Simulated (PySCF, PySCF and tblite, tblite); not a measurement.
# C3H9BO3: a scan of pyramidal angle, part 2 of 4

PySCF and tblite. Atoms count from 0.

## (9) Shieldings, coordinate held at 23.9: BP86/pcSseg-1

Job settings and geometry (Å):

```
{"job": {"kind": "nmr", "xc": "BP86", "basis": "pcSseg-1", "every": 1, "pop": false}, "charge": 0, "multiplicity": 1}
B     -1.759360     0.849524    -0.613444
O     -0.474300     0.167215     0.210229
C     -0.776315    -0.423102     1.464778
C      0.422393    -0.556183    -0.572306
O      1.682812    -0.638295     0.077140
C      2.666204     0.147692    -0.374253
O      2.615865     0.881564    -1.307235
H     -1.238598     1.455184    -1.485028
H     -2.276062     1.523505     0.208823
H     -2.420836    -0.067378    -0.984879
H      0.147250    -0.613930     2.014447
H     -1.394044     0.292250     2.001624
H     -1.332417    -1.357571     1.333994
H      0.083185    -1.591226    -0.731356
H      0.521090    -0.021837    -1.523648
H      3.551402    -0.019080     0.259864
```

The log of the run:

```text
coarse grid: 13184 points
cycle   1  E = -369.8762339408  dE =  8.903e-01  |g| = 1.017e+00  |ddm| = 3.332e+00
cycle   2  E = -368.9632338035  dE =  9.130e-01  |g| = 2.319e+00  |ddm| = 2.310e+00
cycle   3  E = -370.0106737041  dE = -1.047e+00  |g| = 5.856e-01  |ddm| = 1.925e+00
cycle   4  E = -370.0737135078  dE = -6.304e-02  |g| = 1.774e-01  |ddm| = 4.335e-01
cycle   5  E = -370.0784319224  dE = -4.718e-03  |g| = 5.716e-02  |ddm| = 1.228e-01
cycle   6  E = -370.0792006023  dE = -7.687e-04  |g| = 1.460e-02  |ddm| = 5.408e-02
cycle   7  E = -370.0792440280  dE = -4.343e-05  |g| = 6.330e-03  |ddm| = 1.278e-02
cycle   8  E = -370.0792510800  dE = -7.052e-06  |g| = 1.358e-03  |ddm| = 3.758e-03
final grid: 126808 points
cycle   9  E = -370.1816770052  dE = -5.018e-05  |g| = 1.583e-02  |ddm| = 2.889e-02
cycle  10  E = -370.1815563341  dE =  1.207e-04  |g| = 3.085e-02  |ddm| = 2.256e-02
cycle  11  E = -370.1817156229  dE = -1.593e-04  |g| = 4.443e-03  |ddm| = 1.636e-02
cycle  12  E = -370.1817193594  dE = -3.736e-06  |g| = 1.316e-03  |ddm| = 3.144e-03
cycle  13  E = -370.1817196354  dE = -2.760e-07  |g| = 2.766e-04  |ddm| = 1.050e-03
cycle  14  E = -370.1817196891  dE = -5.368e-08  |g| = 7.453e-05  |ddm| = 2.730e-04
cycle  15  E = -370.1817196901  dE = -1.056e-09  |g| = 2.339e-05  |ddm| = 5.889e-05
cycle  16  E = -370.1817196902  dE = -8.481e-11  |g| = 8.667e-06  |ddm| = 1.649e-05
converged SCF energy = -370.1817196902

GIAO shielding tensors (ppm)
atom      isotropic    diamagn.    paramagn.     s11        s22        s33       span
  0 B       93.885     191.602     -97.717     57.632     71.387    152.636     95.004
  1 O      274.661     400.763    -126.102    214.199    276.508    333.277    119.078
  2 C      118.147     248.013    -129.866     80.040     93.323    181.079    101.039
  3 C       89.917     248.511    -158.594     57.842     80.111    131.797     73.955
  4 O       92.778     400.973    -308.195    -84.603    146.220    216.717    301.320
  5 C       23.133     245.626    -222.493    -81.738     67.124     84.014    165.752
  6 O     -101.050     402.223    -503.273   -378.887   -224.351    300.088    678.974
  7 H       28.269      32.090      -3.820     25.224     25.612     33.972      8.748
  8 H       28.391      31.827      -3.435     24.931     26.171     34.073      9.142
  9 H       28.363      31.561      -3.198     24.198     26.698     34.193      9.995
 10 H       27.532      30.903      -3.372     22.759     26.480     33.356     10.598
 11 H       27.654      30.108      -2.455     24.007     25.913     33.041      9.035
 12 H       28.369      30.065      -1.696     25.241     26.039     33.826      8.584
 13 H       27.300      31.159      -3.859     23.076     27.396     31.429      8.353
 14 H       24.631      32.247      -7.617     20.490     25.308     28.095      7.605
 15 H       23.553      25.685      -2.132     19.050     23.791     27.817      8.766
```

Wall time 27 s (1 thread of Intel Xeon Platinum 8488C, shared host); peak memory 0.55 GiB.

Key values: HOMO -6.78 eV, LUMO -1.81 eV; dipole 5.38 D.

## (10) Shieldings, coordinate held at -31.9: BP86/pcSseg-1

Job settings and geometry (Å):

```
{"job": {"kind": "nmr", "xc": "BP86", "basis": "pcSseg-1", "every": 1, "pop": false}, "charge": 0, "multiplicity": 1}
B     -1.167991     1.113199    -0.456870
O     -0.859073    -0.521871    -0.087305
C     -1.095599    -0.766131     1.296439
C      0.419796    -0.918641    -0.488867
O      1.436779    -0.218659     0.200994
C      2.236114     0.580474    -0.513724
O      2.279193     0.662977    -1.698460
H     -0.900368     1.189339    -1.605663
H     -0.463245     1.752049     0.254750
H     -2.321524     1.211081    -0.217922
H     -0.428003    -0.172227     1.922672
H     -2.124738    -0.473441     1.488345
H     -0.960961    -1.830379     1.508879
H      0.553799    -1.989386    -0.272171
H      0.500451    -0.718187    -1.564312
H      2.887607     1.123858     0.187489
```

The log of the run:

```text
coarse grid: 13184 points
cycle   1  E = -369.8765629779  dE =  8.845e-01  |g| = 1.009e+00  |ddm| = 3.341e+00
cycle   2  E = -368.9877996118  dE =  8.888e-01  |g| = 2.291e+00  |ddm| = 2.300e+00
cycle   3  E = -370.0095335698  dE = -1.022e+00  |g| = 5.778e-01  |ddm| = 1.921e+00
cycle   4  E = -370.0710789001  dE = -6.155e-02  |g| = 1.768e-01  |ddm| = 4.339e-01
cycle   5  E = -370.0757563731  dE = -4.677e-03  |g| = 5.691e-02  |ddm| = 1.211e-01
cycle   6  E = -370.0764953601  dE = -7.390e-04  |g| = 1.616e-02  |ddm| = 5.491e-02
cycle   7  E = -370.0765454930  dE = -5.013e-05  |g| = 6.858e-03  |ddm| = 1.334e-02
cycle   8  E = -370.0765537669  dE = -8.274e-06  |g| = 1.498e-03  |ddm| = 4.240e-03
final grid: 126808 points
cycle   9  E = -370.1797234912  dE = -3.599e-05  |g| = 1.794e-02  |ddm| = 3.014e-02
cycle  10  E = -370.1795461711  dE =  1.773e-04  |g| = 3.666e-02  |ddm| = 2.676e-02
cycle  11  E = -370.1797725246  dE = -2.264e-04  |g| = 5.786e-03  |ddm| = 1.980e-02
cycle  12  E = -370.1797789371  dE = -6.413e-06  |g| = 1.300e-03  |ddm| = 3.868e-03
cycle  13  E = -370.1797792144  dE = -2.773e-07  |g| = 2.756e-04  |ddm| = 1.094e-03
cycle  14  E = -370.1797792056  dE =  8.797e-09  |g| = 1.053e-04  |ddm| = 2.677e-04
cycle  15  E = -370.1797792076  dE = -1.984e-09  |g| = 2.663e-05  |ddm| = 7.023e-05
cycle  16  E = -370.1797792077  dE = -1.130e-10  |g| = 8.936e-06  |ddm| = 1.875e-05
converged SCF energy = -370.1797792077

GIAO shielding tensors (ppm)
atom      isotropic    diamagn.    paramagn.     s11        s22        s33       span
  0 B       91.331     194.775    -103.444     54.964     70.343    148.687     93.724
  1 O      270.253     397.019    -126.766    237.430    262.405    310.925     73.495
  2 C      114.768     248.121    -133.354     73.634     91.209    179.460    105.825
  3 C       88.075     247.804    -159.729     59.545     76.315    128.365     68.820
  4 O      105.681     401.963    -296.281    -59.242    152.970    223.316    282.558
  5 C       23.086     246.384    -223.297    -82.667     67.474     84.452    167.119
  6 O      -98.907     401.182    -500.090   -376.270   -218.607    298.155    674.425
  7 H       28.529      33.005      -4.476     24.971     26.839     33.777      8.806
  8 H       28.306      33.937      -5.631     23.418     27.462     34.037     10.618
  9 H       28.307      32.296      -3.989     25.267     26.149     33.505      8.239
 10 H       27.519      31.213      -3.694     24.131     26.102     32.323      8.192
 11 H       27.552      29.602      -2.050     23.857     25.837     32.962      9.105
 12 H       28.321      29.557      -1.236     24.811     25.482     34.671      9.859
 13 H       26.896      30.304      -3.408     22.251     26.735     31.702      9.450
 14 H       24.591      31.759      -7.168     20.652     24.617     28.503      7.851
 15 H       23.503      26.799      -3.297     19.158     23.790     27.559      8.401
```

Run time: 27 s. Hardware: 1 thread of Intel Xeon Platinum 8488C, shared host; peak memory 0.58 GiB.

In short: HOMO -6.93 eV, LUMO -1.56 eV; dipole 5.27 D.

## (11) Shieldings, coordinate held at -12.4: BP86/pcSseg-1

Job settings and geometry (Å):

```
{"job": {"kind": "nmr", "xc": "BP86", "basis": "pcSseg-1", "every": 1, "pop": false}, "charge": 0, "multiplicity": 1}
B     -1.383222     1.130548    -0.516384
O     -0.720081    -0.304181     0.062385
C     -1.079133    -0.776492     1.349476
C      0.464794    -0.790662    -0.451829
O      1.585490    -0.215064     0.220197
C      2.464032     0.468552    -0.514173
O      2.479665     0.556406    -1.700424
H     -1.142633     1.083981    -1.672635
H     -0.836960     2.007021     0.068024
H     -2.529033     1.004782    -0.251363
H     -0.370289    -0.439990     2.111178
H     -2.063657    -0.367355     1.561018
H     -1.119819    -1.869738     1.341875
H      0.526404    -1.880327    -0.311337
H      0.509298    -0.519917    -1.513543
H      3.203609     0.919555     0.165545
```

The log of the run:

```text
coarse grid: 13184 points
cycle   1  E = -369.8740184712  dE =  8.901e-01  |g| = 1.019e+00  |ddm| = 3.329e+00
cycle   2  E = -368.9844208449  dE =  8.896e-01  |g| = 2.299e+00  |ddm| = 2.292e+00
cycle   3  E = -370.0079554852  dE = -1.024e+00  |g| = 5.869e-01  |ddm| = 1.911e+00
cycle   4  E = -370.0715417292  dE = -6.359e-02  |g| = 1.759e-01  |ddm| = 4.367e-01
cycle   5  E = -370.0761928861  dE = -4.651e-03  |g| = 5.682e-02  |ddm| = 1.193e-01
cycle   6  E = -370.0769387319  dE = -7.458e-04  |g| = 1.605e-02  |ddm| = 5.381e-02
cycle   7  E = -370.0769862074  dE = -4.748e-05  |g| = 7.188e-03  |ddm| = 1.325e-02
cycle   8  E = -370.0769952880  dE = -9.081e-06  |g| = 1.364e-03  |ddm| = 4.299e-03
final grid: 126808 points
cycle   9  E = -370.1798096686  dE = -4.518e-05  |g| = 1.579e-02  |ddm| = 2.996e-02
cycle  10  E = -370.1796864744  dE =  1.232e-04  |g| = 3.094e-02  |ddm| = 2.274e-02
cycle  11  E = -370.1798467001  dE = -1.602e-04  |g| = 5.271e-03  |ddm| = 1.662e-02
cycle  12  E = -370.1798518812  dE = -5.181e-06  |g| = 1.265e-03  |ddm| = 3.506e-03
cycle  13  E = -370.1798521737  dE = -2.925e-07  |g| = 2.533e-04  |ddm| = 1.036e-03
cycle  14  E = -370.1798521901  dE = -1.638e-08  |g| = 6.453e-05  |ddm| = 2.507e-04
cycle  15  E = -370.1798521910  dE = -8.799e-10  |g| = 1.925e-05  |ddm| = 5.526e-05
converged SCF energy = -370.1798521910

GIAO shielding tensors (ppm)
atom      isotropic    diamagn.    paramagn.     s11        s22        s33       span
  0 B       90.036     193.132    -103.096     49.715     69.058    151.335    101.620
  1 O      280.457     399.860    -119.404    245.675    259.696    335.999     90.324
  2 C      114.718     246.984    -132.267     70.833     91.986    181.333    110.500
  3 C       86.471     247.844    -161.374     57.928     74.074    127.409     69.481
  4 O       96.408     401.915    -305.507    -71.685    141.955    218.954    290.639
  5 C       23.259     245.859    -222.600    -80.705     67.746     82.736    163.441
  6 O      -96.599     401.664    -498.263   -371.587   -215.260    297.050    668.637
  7 H       28.293      32.626      -4.333     24.558     26.378     33.943      9.385
  8 H       27.929      32.795      -4.865     23.425     26.588     33.775     10.350
  9 H       28.210      32.180      -3.970     24.754     26.025     33.851      9.097
 10 H       27.404      30.518      -3.113     23.655     25.627     32.931      9.276
 11 H       27.453      29.643      -2.191     23.671     26.063     32.623      8.952
 12 H       28.122      29.493      -1.371     24.798     25.366     34.200      9.402
 13 H       26.856      30.696      -3.840     22.488     27.031     31.050      8.562
 14 H       24.441      32.197      -7.756     20.418     24.688     28.217      7.799
 15 H       23.516      26.277      -2.762     19.121     23.750     27.677      8.556
```

Run time: 25 s. Hardware: 1 thread of Intel Xeon Platinum 8488C, shared host; peak memory 0.58 GiB.

This run: HOMO -6.68 eV, LUMO -1.55 eV; dipole 5.53 D.

## (12) Shieldings, coordinate held at 12.3: BP86/pcSseg-1

Job settings and geometry (Å):

```
{"job": {"kind": "nmr", "xc": "BP86", "basis": "pcSseg-1", "every": 1, "pop": false}, "charge": 0, "multiplicity": 1}
B     -1.656165     0.978971    -0.607898
O     -0.548809    -0.010739     0.185052
C     -0.849045    -0.539560     1.464689
C      0.430431    -0.686870    -0.524161
O      1.692189    -0.541927     0.121559
C      2.592418     0.264916    -0.448240
O      2.482371     0.829338    -1.488109
H     -0.997165     1.526299    -1.421141
H     -2.047806     1.680578     0.258814
H     -2.471193     0.237770    -1.050580
H      0.061464    -0.604454     2.064365
H     -1.552215     0.148527     1.926407
H     -1.307089    -1.531444     1.380279
H      0.230661    -1.768869    -0.569770
H      0.472649    -0.245700    -1.526161
H      3.479496     0.298652     0.204517
```

The log of the run:

```text
coarse grid: 13184 points
cycle   1  E = -369.8720787488  dE =  8.862e-01  |g| = 1.019e+00  |ddm| = 3.328e+00
cycle   2  E = -368.9636104816  dE =  9.085e-01  |g| = 2.318e+00  |ddm| = 2.305e+00
cycle   3  E = -370.0061526069  dE = -1.043e+00  |g| = 5.883e-01  |ddm| = 1.926e+00
cycle   4  E = -370.0698259780  dE = -6.367e-02  |g| = 1.767e-01  |ddm| = 4.361e-01
cycle   5  E = -370.0745271533  dE = -4.701e-03  |g| = 5.657e-02  |ddm| = 1.206e-01
cycle   6  E = -370.0752750549  dE = -7.479e-04  |g| = 1.540e-02  |ddm| = 5.329e-02
cycle   7  E = -370.0753205868  dE = -4.553e-05  |g| = 7.003e-03  |ddm| = 1.322e-02
cycle   8  E = -370.0753291831  dE = -8.596e-06  |g| = 1.316e-03  |ddm| = 4.082e-03
final grid: 126808 points
cycle   9  E = -370.1793049463  dE = -4.393e-05  |g| = 1.606e-02  |ddm| = 2.862e-02
cycle  10  E = -370.1791843044  dE =  1.206e-04  |g| = 3.099e-02  |ddm| = 2.284e-02
cycle  11  E = -370.1793451162  dE = -1.608e-04  |g| = 4.323e-03  |ddm| = 1.632e-02
cycle  12  E = -370.1793488201  dE = -3.704e-06  |g| = 1.303e-03  |ddm| = 3.080e-03
cycle  13  E = -370.1793491235  dE = -3.035e-07  |g| = 2.465e-04  |ddm| = 1.018e-03
cycle  14  E = -370.1793491192  dE =  4.339e-09  |g| = 7.137e-05  |ddm| = 2.453e-04
cycle  15  E = -370.1793491202  dE = -1.042e-09  |g| = 2.092e-05  |ddm| = 5.777e-05
cycle  16  E = -370.1793491203  dE = -6.207e-11  |g| = 8.988e-06  |ddm| = 1.471e-05
converged SCF energy = -370.1793491203

GIAO shielding tensors (ppm)
atom      isotropic    diamagn.    paramagn.     s11        s22        s33       span
  0 B       89.272     191.722    -102.450     48.100     67.445    152.272    104.172
  1 O      280.915     401.972    -121.057    222.227    272.944    347.574    125.347
  2 C      117.606     247.490    -129.884     76.226     95.004    181.588    105.363
  3 C       89.151     248.107    -158.955     58.353     78.542    130.559     72.206
  4 O       92.093     401.209    -309.117    -87.374    145.206    218.445    305.819
  5 C       23.275     245.763    -222.489    -81.612     67.411     84.024    165.637
  6 O     -100.159     402.218    -502.376   -378.755   -220.663    298.942    677.698
  7 H       28.036      32.412      -4.376     24.689     25.476     33.943      9.253
  8 H       28.223      32.149      -3.927     24.388     26.148     34.131      9.743
  9 H       27.896      31.545      -3.649     23.568     26.307     33.812     10.244
 10 H       27.469      30.800      -3.331     22.951     26.133     33.322     10.370
 11 H       27.603      30.039      -2.435     23.856     26.182     32.773      8.917
 12 H       28.188      29.741      -1.553     25.015     25.672     33.876      8.861
 13 H       27.149      30.850      -3.701     22.833     27.184     31.431      8.598
 14 H       24.525      32.152      -7.627     20.808     24.965     27.801      6.993
 15 H       23.531      25.833      -2.302     19.063     23.763     27.767      8.703
```

It took 27 s on 1 thread of Intel Xeon Platinum 8488C, shared host; peak memory 0.59 GiB.

Key values: HOMO -6.64 eV, LUMO -1.72 eV; dipole 5.59 D.

## (13) Shieldings, coordinate held at 32.6: BP86/pcSseg-1

Job settings and geometry (Å):

```
{"job": {"kind": "nmr", "xc": "BP86", "basis": "pcSseg-1", "every": 1, "pop": false}, "charge": 0, "multiplicity": 1}
B     -1.796834     0.763302    -0.605099
O     -0.414978     0.314086     0.242536
C     -0.748438    -0.352936     1.454378
C      0.414032    -0.449996    -0.585118
O      1.665607    -0.673621     0.045162
C      2.702983     0.072107    -0.350383
O      2.705493     0.880743    -1.220892
H     -1.378941     1.385949    -1.518564
H     -2.402747     1.401242     0.182686
H     -2.315991    -0.262398    -0.913583
H      0.163755    -0.628389     1.986829
H     -1.330907     0.349200     2.045473
H     -1.350304    -1.243723     1.252404
H     -0.021823    -1.438269    -0.789480
H      0.553564     0.118349    -1.511015
H      3.573802    -0.207314     0.263416
```

The log of the run:

```text
coarse grid: 13184 points
cycle   1  E = -369.8771927080  dE =  8.860e-01  |g| = 1.014e+00  |ddm| = 3.335e+00
cycle   2  E = -368.9692440236  dE =  9.079e-01  |g| = 2.312e+00  |ddm| = 2.300e+00
cycle   3  E = -370.0108946679  dE = -1.042e+00  |g| = 5.831e-01  |ddm| = 1.917e+00
cycle   4  E = -370.0733023409  dE = -6.241e-02  |g| = 1.783e-01  |ddm| = 4.312e-01
cycle   5  E = -370.0780734935  dE = -4.771e-03  |g| = 5.727e-02  |ddm| = 1.243e-01
cycle   6  E = -370.0788449893  dE = -7.715e-04  |g| = 1.425e-02  |ddm| = 5.454e-02
cycle   7  E = -370.0788886975  dE = -4.371e-05  |g| = 5.739e-03  |ddm| = 1.248e-02
cycle   8  E = -370.0788943399  dE = -5.642e-06  |g| = 1.410e-03  |ddm| = 3.537e-03
final grid: 126808 points
cycle   9  E = -370.1818700191  dE = -4.498e-05  |g| = 1.654e-02  |ddm| = 2.874e-02
cycle  10  E = -370.1817238302  dE =  1.462e-04  |g| = 3.339e-02  |ddm| = 2.447e-02
cycle  11  E = -370.1819122632  dE = -1.884e-04  |g| = 5.096e-03  |ddm| = 1.791e-02
cycle  12  E = -370.1819171762  dE = -4.913e-06  |g| = 1.279e-03  |ddm| = 3.467e-03
cycle  13  E = -370.1819174880  dE = -3.118e-07  |g| = 2.509e-04  |ddm| = 1.051e-03
cycle  14  E = -370.1819175030  dE = -1.496e-08  |g| = 9.002e-05  |ddm| = 2.559e-04
cycle  15  E = -370.1819175045  dE = -1.515e-09  |g| = 2.482e-05  |ddm| = 6.515e-05
cycle  16  E = -370.1819175046  dE = -9.095e-11  |g| = 8.480e-06  |ddm| = 1.710e-05
converged SCF energy = -370.1819175046

GIAO shielding tensors (ppm)
atom      isotropic    diamagn.    paramagn.     s11        s22        s33       span
  0 B       94.423     191.843     -97.420     60.570     70.089    152.610     92.039
  1 O      269.664     398.957    -129.293    213.447    274.487    321.059    107.612
  2 C      116.717     248.413    -131.696     77.839     92.011    180.300    102.460
  3 C       89.444     248.890    -159.446     56.064     79.846    132.423     76.359
  4 O       92.025     400.984    -308.958    -85.438    144.948    216.567    302.005
  5 C       22.957     245.482    -222.526    -81.853     66.951     83.771    165.624
  6 O     -100.832     402.173    -503.005   -378.038   -225.122    300.664    678.702
  7 H       28.353      31.903      -3.550     25.311     25.792     33.954      8.643
  8 H       28.386      31.635      -3.249     24.983     26.227     33.949      8.965
  9 H       28.635      31.783      -3.148     24.338     27.030     34.538     10.200
 10 H       27.556      30.920      -3.365     22.728     26.533     33.406     10.679
 11 H       27.633      30.055      -2.421     24.159     25.587     33.154      8.994
 12 H       28.492      30.406      -1.914     25.279     26.558     33.640      8.361
 13 H       27.417      31.547      -4.130     23.244     27.849     31.159      7.915
 14 H       24.673      32.322      -7.648     20.270     25.449     28.300      8.030
 15 H       23.566      25.617      -2.051     19.034     23.827     27.837      8.803
```

It took 27 s on 1 thread of Intel Xeon Platinum 8488C, shared host; peak memory 0.64 GiB.

This run: HOMO -6.99 eV, LUMO -1.83 eV; dipole 5.08 D.

[end of part 2 of 4]
